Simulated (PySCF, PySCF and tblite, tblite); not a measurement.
# C5H9NO: a path driven as rotation about a bond, and NMR exchange, part 2 of 2

PySCF and tblite. Atoms count from 0.

## (9) Barriers, rates and exchange

Job settings and geometry (Å):

```
{"job": {"smiles": "CC(=O)C=C(C)N", "charge": 0, "mult": 1, "motion": "rotation", "what": "diene or enone", "atoms": [1, 3], "drives": [{"terms": [["t", [0, 1, 3, 4], 0.25], ["t", [0, 1, 3, 10], 0.25], ["t", [2, 1, 3, 4], 0.25], ["t", [2, 1, 3, 10], 0.25]], "by": 180, "n": 12}], "study": "path", "level": {"kind": "nmr", "xc": "CAM-B3LYP", "basis": "pcSseg-1", "solvent": "benzene"}, "fields": [200, 270, 600], "first": 4, "seed": 49, "kind": "path"}, "charge": 0, "multiplicity": 1}
C     -2.613594     0.711870     0.100734
C     -1.424399    -0.209821     0.270016
O     -1.587121    -1.419834     0.438240
C     -0.141645     0.426626     0.218793
C      1.032401    -0.261344     0.353957
C      2.366081     0.418771     0.298468
N      1.037850    -1.587421     0.544836
H     -2.550790     1.223508    -0.857386
H     -2.613359     1.461845     0.889006
H     -3.535806     0.138994     0.146146
H     -0.112629     1.492735     0.067182
H      2.970503    -0.008462    -0.500932
H      2.252930     1.483596     0.121916
H      2.897835     0.272684     1.238130
H      1.892430    -2.102847     0.645535
H      0.121715    -2.031957     0.580626
```

Log:

```text
stationary points (kcal/mol above the start)
  n  kind          group   xTB      DFT    lowest mode
  0  minimum      Cs       0.00     0.00      61.5
  1  saddle       C1      13.28    16.72     -97.4
  2  minimum      C1       8.65     8.86      45.2

GFN2-xTB energies: T/K, barrier G, reaction G (kcal/mol), k forward, k back (1/s)
 150.00    13.43     9.25   1.68e-07    2.5e+06
 200.00    13.52     9.30     0.0141   1.04e+08
 250.00    13.61     9.35       13.2   9.95e+08
 298.15    13.70     9.40   1.13e+03   4.36e+09
 350.00    13.80     9.44   3.52e+04   1.37e+10
 400.00    13.90     9.47   4.23e+05   3.16e+10
 500.00    14.11     9.52   1.41e+07   1.03e+11

CAM-B3LYP/pcSseg-1 + D3(BJ), IEF-PCM benzene energies: T/K, barrier G, reaction G (kcal/mol), k forward, k back (1/s)
 150.00    16.87     9.46   1.65e-12       50.1
 200.00    16.95     9.52   2.48e-06   3.11e+04
 250.00    17.05     9.57     0.0131   1.51e+06
 298.15    17.14     9.61       3.41   1.89e+07
 350.00    17.24     9.65        251   1.33e+08
 400.00    17.34     9.68   5.61e+03   5.47e+08
 500.00    17.55     9.74   4.45e+05   4.01e+09
```

Barriers by level (kcal/mol; entropies in cal/(mol K)). Zero-point and thermal terms come from xTB in every row. ΔG‡ leaves symmetry out; the rate counts equivalent paths (a factor of 2); effective ΔG‡, where given, is the barrier that would give that rate by Eyring's equation alone:

```
                                       level    ΔE‡  with zero-point    ΔH‡   ΔS‡  ΔG‡ (298 K)  ΔE of reaction  k at 298 K (1/s)  effective ΔG‡
                                    GFN2-xTB  13.28            13.25  12.80  -3.0        13.70            8.65           1.1e+03          13.29
CAM-B3LYP/pcSseg-1 + D3(BJ), IEF-PCM benzene  16.72            16.69  16.23  -3.0        17.14            8.86               3.4          16.73
```

Sites that the driver pairs across this motion, and where their lines would merge (no couplings; faster rotations, inversion at nitrogen or exchange between molecules can average them sooner):

```
nucleus        sites: shielding (ppm)  proton frequency (MHz)  spread (Hz)  coalescence (K)  lines at 298 K
    ¹⁷O  O2: -174.3; O2 (end): -268.9                     600         7698        not given               –
     ¹H  H15: 21.01; H15 (end): 27.07                     600         3636        not given               –
    ¹³C      C3: 87.8; C3 (end): 77.2                     600         1600        not given               –
    ¹³C      C4: 13.5; C4 (end): 20.9                     600         1106        not given               –
    ¹⁵N    N6: 154.1; N6 (end): 167.6                     600          825        not given               –
    ¹³C    C1: -22.3; C1 (end): -17.4                     600          744        not given               –
    ¹³C    C5: 162.2; C5 (end): 158.9                     600          487        not given               –
     ¹H  H14: 27.12; H14 (end): 27.61                     600          295        not given               –
```

A dash: the driver gave no coalescence for this row (it judged the minor form too scarce).

Rows that set an atom against itself at the end compare its shielding in the two forms.

Lines of quadrupolar nuclei are broad, so their coalescence could hardly be seen.

## (10) Shieldings, start: PBE0/pcSseg-1 in benzene

Job settings and geometry (Å):

```
{"job": {"kind": "nmr", "xc": "PBE0", "basis": "pcSseg-1", "solvent": "benzene", "pop": false}, "charge": 0, "multiplicity": 1}
C     -2.613594     0.711870     0.100734
C     -1.424399    -0.209821     0.270016
O     -1.587121    -1.419834     0.438240
C     -0.141645     0.426626     0.218793
C      1.032401    -0.261344     0.353957
C      2.366081     0.418771     0.298468
N      1.037850    -1.587421     0.544836
H     -2.550790     1.223508    -0.857386
H     -2.613359     1.461845     0.889006
H     -3.535806     0.138994     0.146146
H     -0.112629     1.492735     0.067182
H      2.970503    -0.008462    -0.500932
H      2.252930     1.483596     0.121916
H      2.897835     0.272684     1.238130
H      1.892430    -2.102847     0.645535
H      0.121715    -2.031957     0.580626
```

Log:

```text
coarse grid: 13160 points
cycle   1  E = -325.3407128362  dE =  1.014e+00  |g| = 8.066e-01  |ddm| = 3.562e+00
cycle   2  E = -325.0395892992  dE =  3.011e-01  |g| = 1.468e+00  |ddm| = 2.246e+00
cycle   3  E = -325.4640328262  dE = -4.244e-01  |g| = 2.191e-01  |ddm| = 1.750e+00
cycle   4  E = -325.4745891491  dE = -1.056e-02  |g| = 4.520e-02  |ddm| = 2.118e-01
cycle   5  E = -325.4750117039  dE = -4.226e-04  |g| = 1.208e-02  |ddm| = 3.903e-02
cycle   6  E = -325.4750438775  dE = -3.217e-05  |g| = 3.789e-03  |ddm| = 1.100e-02
cycle   7  E = -325.4750468728  dE = -2.995e-06  |g| = 9.029e-04  |ddm| = 3.306e-03
final grid: 126592 points
cycle   8  E = -325.5232696937  dE = -2.559e-05  |g| = 1.351e-02  |ddm| = 3.550e-02
cycle   9  E = -325.5231909806  dE =  7.871e-05  |g| = 2.441e-02  |ddm| = 2.974e-02
cycle  10  E = -325.5233061220  dE = -1.151e-04  |g| = 2.489e-03  |ddm| = 2.080e-02
cycle  11  E = -325.5233073695  dE = -1.247e-06  |g| = 2.303e-04  |ddm| = 2.028e-03
cycle  12  E = -325.5233073730  dE = -3.511e-09  |g| = 2.149e-04  |ddm| = 3.820e-04
cycle  13  E = -325.5233073838  dE = -1.087e-08  |g| = 2.291e-05  |ddm| = 1.899e-04
cycle  14  E = -325.5233073839  dE = -1.105e-10  |g| = 1.014e-05  |ddm| = 3.304e-05
converged SCF energy = -325.5233073839

GIAO shielding tensors (ppm)
atom      isotropic    diamagn.    paramagn.     s11        s22        s33       span
  0 C      154.718     251.159     -96.441    128.462    143.997    191.695     63.232
  1 C      -13.934     247.338    -261.272    -92.128    -52.906    103.234    195.362
  2 O     -170.268     405.484    -575.752   -585.802   -265.927    340.924    926.727
  3 C       90.346     260.209    -169.864     -3.331    130.359    144.010    147.341
  4 C       22.036     254.074    -232.038    -69.339     -7.303    142.749    212.089
  5 C      163.883     247.456     -83.573    142.948    156.595    192.106     49.158
  6 N      152.917     324.089    -171.172     48.167    201.475    209.110    160.943
  7 H       29.289      29.861      -0.572     25.932     29.016     32.920      6.987
  8 H       29.285      29.244       0.041     25.947     28.974     32.934      6.986
  9 H       30.026      28.533       1.493     26.680     28.515     34.885      8.205
 10 H       26.577      36.335      -9.758     23.798     24.060     31.873      8.075
 11 H       29.648      28.579       1.070     25.935     27.791     35.219      9.284
 12 H       30.050      29.959       0.090     25.641     29.272     35.236      9.594
 13 H       29.610      27.887       1.723     25.946     27.678     35.205      9.259
 14 H       26.995      31.844      -4.848     22.262     25.170     33.554     11.292
 15 H       20.845      33.899     -13.054     10.257     20.878     31.400     21.143
```

It took 15 s on 1 thread of AMD EPYC 7B13, shared host; peak memory 0.86 GiB.

This run: HOMO -6.21 eV, LUMO -0.60 eV; dipole 4.00 D.

## (11) Single-point energy, saddle of leg 1: PBE0/pcSseg-1 in benzene

Job settings and geometry (Å):

```
{"job": {"kind": "sp", "xc": "PBE0", "basis": "pcSseg-1", "solvent": "benzene", "pop": false}, "charge": 0, "multiplicity": 1}
C     -2.328152     0.309815    -0.509239
C     -1.498630     0.066879     0.730038
O     -1.934396    -0.489614     1.708651
C     -0.104240     0.582317     0.630447
C      0.904464    -0.110663     0.097784
C      2.300700     0.426870    -0.001156
N      0.727282    -1.360498    -0.481557
H     -1.815058    -0.108041    -1.372656
H     -2.422830     1.382451    -0.666087
H     -3.315663    -0.132475    -0.404893
H      0.057561     1.565951     1.039805
H      2.640696     0.384314    -1.034782
H      2.345273     1.454821     0.343652
H      2.980473    -0.173024     0.604115
H      1.554466    -1.936361    -0.509958
H     -0.091945    -1.862743    -0.174164
```

Log:

```text
coarse grid: 13160 points
cycle   1  E = -325.3069843743  dE =  9.722e-01  |g| = 8.192e-01  |ddm| = 3.539e+00
cycle   2  E = -325.0384442097  dE =  2.685e-01  |g| = 1.456e+00  |ddm| = 2.051e+00
cycle   3  E = -325.4354339800  dE = -3.970e-01  |g| = 2.074e-01  |ddm| = 1.539e+00
cycle   4  E = -325.4449516861  dE = -9.518e-03  |g| = 4.812e-02  |ddm| = 1.980e-01
cycle   5  E = -325.4453515508  dE = -3.999e-04  |g| = 2.277e-02  |ddm| = 5.024e-02
cycle   6  E = -325.4454726464  dE = -1.211e-04  |g| = 4.614e-03  |ddm| = 2.018e-02
cycle   7  E = -325.4454770006  dE = -4.354e-06  |g| = 1.502e-03  |ddm| = 4.234e-03
final grid: 126592 points
cycle   8  E = -325.4951965058  dE = -2.513e-05  |g| = 1.325e-02  |ddm| = 3.614e-02
cycle   9  E = -325.4951266033  dE =  6.990e-05  |g| = 2.347e-02  |ddm| = 2.682e-02
cycle  10  E = -325.4952307587  dE = -1.042e-04  |g| = 2.613e-03  |ddm| = 1.840e-02
cycle  11  E = -325.4952320928  dE = -1.334e-06  |g| = 3.465e-04  |ddm| = 1.910e-03
cycle  12  E = -325.4952321125  dE = -1.969e-08  |g| = 1.958e-04  |ddm| = 4.725e-04
cycle  13  E = -325.4952321219  dE = -9.456e-09  |g| = 2.782e-05  |ddm| = 1.802e-04
cycle  14  E = -325.4952321221  dE = -1.545e-10  |g| = 9.805e-06  |ddm| = 3.220e-05
converged SCF energy = -325.4952321221
```

Wall time 8.1 s (1 thread of AMD EPYC 7B13, shared host); peak memory 0.64 GiB.

Key values: HOMO -6.13 eV, LUMO -0.41 eV; dipole 3.54 D.

## (12) Shieldings, end: PBE0/pcSseg-1 in benzene

Job settings and geometry (Å):

```
{"job": {"kind": "nmr", "xc": "PBE0", "basis": "pcSseg-1", "solvent": "benzene", "pop": false}, "charge": 0, "multiplicity": 1}
C     -2.250089    -0.138538    -0.072713
C     -1.504148     0.722624     0.933315
O     -2.132395     1.435088     1.698817
C     -0.055943     0.710220     0.966745
C      0.857815    -0.034882     0.300371
C      2.325487     0.192027     0.522587
N      0.597236    -0.996611    -0.626479
H     -1.878656     0.034046    -1.080366
H     -3.305266     0.123399    -0.032405
H     -2.153443    -1.192261     0.188303
H      0.335380     1.436561     1.665448
H      2.817220     0.399629    -0.427046
H      2.497166     1.026054     1.194264
H      2.782755    -0.699696     0.951937
H      1.356773    -1.589320    -0.913321
H     -0.329337    -1.370428    -0.713046
```

Log:

```text
coarse grid: 13160 points
cycle   1  E = -325.3097186904  dE =  1.010e+00  |g| = 8.409e-01  |ddm| = 3.581e+00
cycle   2  E = -324.9190129256  dE =  3.907e-01  |g| = 1.611e+00  |ddm| = 3.215e+00
cycle   3  E = -325.4487397325  dE = -5.297e-01  |g| = 2.189e-01  |ddm| = 2.593e+00
cycle   4  E = -325.4594527812  dE = -1.071e-02  |g| = 5.725e-02  |ddm| = 2.390e-01
cycle   5  E = -325.4601757540  dE = -7.230e-04  |g| = 1.116e-02  |ddm| = 5.703e-02
cycle   6  E = -325.4601999026  dE = -2.415e-05  |g| = 5.182e-03  |ddm| = 1.168e-02
cycle   7  E = -325.4602055806  dE = -5.678e-06  |g| = 1.580e-03  |ddm| = 5.827e-03
final grid: 126592 points
cycle   8  E = -325.5092194832  dE = -1.634e-05  |g| = 1.386e-02  |ddm| = 3.045e-02
cycle   9  E = -325.5091261848  dE =  9.330e-05  |g| = 2.612e-02  |ddm| = 3.514e-02
cycle  10  E = -325.5092574114  dE = -1.312e-04  |g| = 2.436e-03  |ddm| = 2.557e-02
cycle  11  E = -325.5092586346  dE = -1.223e-06  |g| = 1.576e-04  |ddm| = 2.102e-03
cycle  12  E = -325.5092586385  dE = -3.898e-09  |g| = 9.691e-05  |ddm| = 2.065e-04
cycle  13  E = -325.5092586405  dE = -2.003e-09  |g| = 2.149e-05  |ddm| = 8.275e-05
cycle  14  E = -325.5092586406  dE = -1.017e-10  |g| = 8.128e-06  |ddm| = 3.298e-05
converged SCF energy = -325.5092586406

GIAO shielding tensors (ppm)
atom      isotropic    diamagn.    paramagn.     s11        s22        s33       span
  0 C      154.402     254.221     -99.820    134.296    143.903    185.006     50.710
  1 C       -9.208     246.598    -255.806    -85.919    -45.732    104.026    189.945
  2 O     -267.123     398.161    -665.284   -771.172   -317.245    287.048   1058.221
  3 C       80.052     255.206    -175.154     13.231    106.671    120.255    107.024
  4 C       28.746     254.206    -225.460    -75.895     15.223    146.911    222.806
  5 C      160.773     247.610     -86.837    135.388    155.756    191.174     55.786
  6 N      164.860     324.845    -159.985    104.973    187.139    202.468     97.496
  7 H       29.362      32.255      -2.893     25.844     30.454     31.789      5.945
  8 H       29.504      28.840       0.665     26.114     27.855     34.544      8.430
  9 H       29.587      31.304      -1.717     26.347     29.813     32.602      6.255
 10 H       26.696      33.902      -7.206     23.346     26.025     30.717      7.371
 11 H       29.571      28.778       0.793     25.861     28.012     34.840      8.979
 12 H       29.887      29.390       0.497     25.451     28.929     35.282      9.832
 13 H       29.551      28.245       1.306     25.994     27.717     34.942      8.948
 14 H       27.442      32.807      -5.364     21.921     26.575     33.831     11.910
 15 H       26.889      35.635      -8.746     19.392     26.682     34.593     15.200
```

Run time: 16 s. Hardware: 1 thread of AMD EPYC 7B13, shared host; peak memory 0.86 GiB.

Key values: HOMO -6.37 eV, LUMO -0.68 eV; dipole 6.85 D.

## (13) Second level: PBE0/pcSseg-1 + D3(BJ), IEF-PCM benzene

Job settings and geometry (Å):

```
{"job": {"smiles": "CC(=O)C=C(C)N", "charge": 0, "mult": 1, "motion": "rotation", "what": "diene or enone", "atoms": [1, 3], "drives": [{"terms": [["t", [0, 1, 3, 4], 0.25], ["t", [0, 1, 3, 10], 0.25], ["t", [2, 1, 3, 4], 0.25], ["t", [2, 1, 3, 10], 0.25]], "by": 180, "n": 12}], "study": "path", "level": {"kind": "nmr", "xc": "PBE0", "basis": "pcSseg-1", "solvent": "benzene", "wide": true}, "fields": [200, 270, 600], "first": 4, "seed": 49, "kind": "pathvar"}, "charge": 0, "multiplicity": 1}
C     -2.613594     0.711870     0.100734
C     -1.424399    -0.209821     0.270016
O     -1.587121    -1.419834     0.438240
C     -0.141645     0.426626     0.218793
C      1.032401    -0.261344     0.353957
C      2.366081     0.418771     0.298468
N      1.037850    -1.587421     0.544836
H     -2.550790     1.223508    -0.857386
H     -2.613359     1.461845     0.889006
H     -3.535806     0.138994     0.146146
H     -0.112629     1.492735     0.067182
H      2.970503    -0.008462    -0.500932
H      2.252930     1.483596     0.121916
H      2.897835     0.272684     1.238130
H      1.892430    -2.102847     0.645535
H      0.121715    -2.031957     0.580626
```

Log:

```text
stationary points (kcal/mol above the start)
  n  kind          group   xTB      DFT    lowest mode
  0  minimum      Cs       0.00     0.00      61.5
  1  saddle       C1      13.28    17.45     -97.4
  2  minimum      C1       8.65     8.61      45.2

GFN2-xTB energies: T/K, barrier G, reaction G (kcal/mol), k forward, k back (1/s)
 150.00    13.43     9.25   1.68e-07    2.5e+06
 200.00    13.52     9.30     0.0141   1.04e+08
 250.00    13.61     9.35       13.2   9.95e+08
 298.15    13.70     9.40   1.13e+03   4.36e+09
 350.00    13.80     9.44   3.52e+04   1.37e+10
 400.00    13.90     9.47   4.23e+05   3.16e+10
 500.00    14.11     9.52   1.41e+07   1.03e+11

CAM-B3LYP/pcSseg-1 + D3(BJ), IEF-PCM benzene energies: T/K, barrier G, reaction G (kcal/mol), k forward, k back (1/s)
 150.00    16.87     9.46   1.65e-12       50.1
 200.00    16.95     9.52   2.48e-06   3.11e+04
 250.00    17.05     9.57     0.0131   1.51e+06
 298.15    17.14     9.61       3.41   1.89e+07
 350.00    17.24     9.65        251   1.33e+08
 400.00    17.34     9.68   5.61e+03   5.47e+08
 500.00    17.55     9.74   4.45e+05   4.01e+09

PBE0/pcSseg-1 + D3(BJ), IEF-PCM benzene energies: T/K, barrier G, reaction G (kcal/mol), k forward, k back (1/s)
 150.00    17.60     9.21   1.43e-13       1.85
 200.00    17.68     9.26   3.95e-07   2.62e+03
 250.00    17.78     9.31    0.00301   2.09e+05
 298.15    17.87     9.36      0.995   3.59e+06
 350.00    17.97     9.40         88   3.24e+07
 400.00    18.07     9.43   2.24e+03   1.59e+08
 500.00    18.28     9.48   2.14e+05   1.49e+09
```

Barriers by level (kcal/mol; entropies in cal/(mol K)). Zero-point and thermal terms come from xTB in every row. ΔG‡ leaves symmetry out; the rate counts equivalent paths (a factor of 2); effective ΔG‡, where given, is the barrier that would give that rate by Eyring's equation alone:

```
                                       level    ΔE‡  with zero-point    ΔH‡   ΔS‡  ΔG‡ (298 K)  ΔE of reaction  k at 298 K (1/s)  effective ΔG‡
                                    GFN2-xTB  13.28            13.25  12.80  -3.0        13.70            8.65           1.1e+03          13.29
CAM-B3LYP/pcSseg-1 + D3(BJ), IEF-PCM benzene  16.72            16.69  16.23  -3.0        17.14            8.86               3.4          16.73
     PBE0/pcSseg-1 + D3(BJ), IEF-PCM benzene  17.45            17.42  16.96  -3.0        17.87            8.61              0.99          17.46
```

## (14) What came out

This closing draws on all 2 parts.

| quantity | value |
| --- | --- |
| barrier (CAM-B3LYP/pcSseg-1 + D3(BJ), IEF-PCM benzene) | ΔE‡ 16.7, ΔG‡(298 K) 17.1 kcal/mol |
| barrier (GFN2-xTB) | ΔE‡ 13.3 kcal/mol |
| rate at 298 K | 3.4 s⁻¹ |
| end of the path | 8.9 kcal/mol from the start |

What this shows: DFT puts the top 16.7 kcal/mol above the start (xTB: 13.3); the rate from the DFT barrier is 3.4 s⁻¹ at 298 K. An error of 1.4 kcal/mol changes that rate tenfold. PBE0/pcSseg-1 + D3(BJ), IEF-PCM benzene moves the barrier from 16.7 to 17.4 kcal/mol.
